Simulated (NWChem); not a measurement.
Species: C3H3Br; SMILES C=C=CBr

```xyz
7

C      0.4513     2.8510     0.0000
C     -0.1749     1.7032     0.0000
C     -0.8080     0.5619     0.0000
Br     0.0832    -1.1055     0.0000
H      0.7228     3.3497    -0.9371
H      0.7228     3.3497     0.9371
H     -1.8977     0.4787     0.0000
```
Atoms are numbered in this order, from 1.

All runs: NWChem. Structure relaxed at the PBE0/def2-SVP level. Level: PBE0/def2-SVP with SMD (1 M gas to 1 M solution), gas-phase geometry.

For solvent water:

```yaml
solvation free energy (kcal/mol): -0.3
cavity-dispersion-structure term (kcal/mol): 2.6
dipole in solution (D): 2.14
```

Task: How do the values read with solvent n-hexane instead?

Result: 
- solvation free energy (kcal/mol): -3.7
- cavity-dispersion-structure term (kcal/mol): -2.5
- dipole in solution (D): 1.80
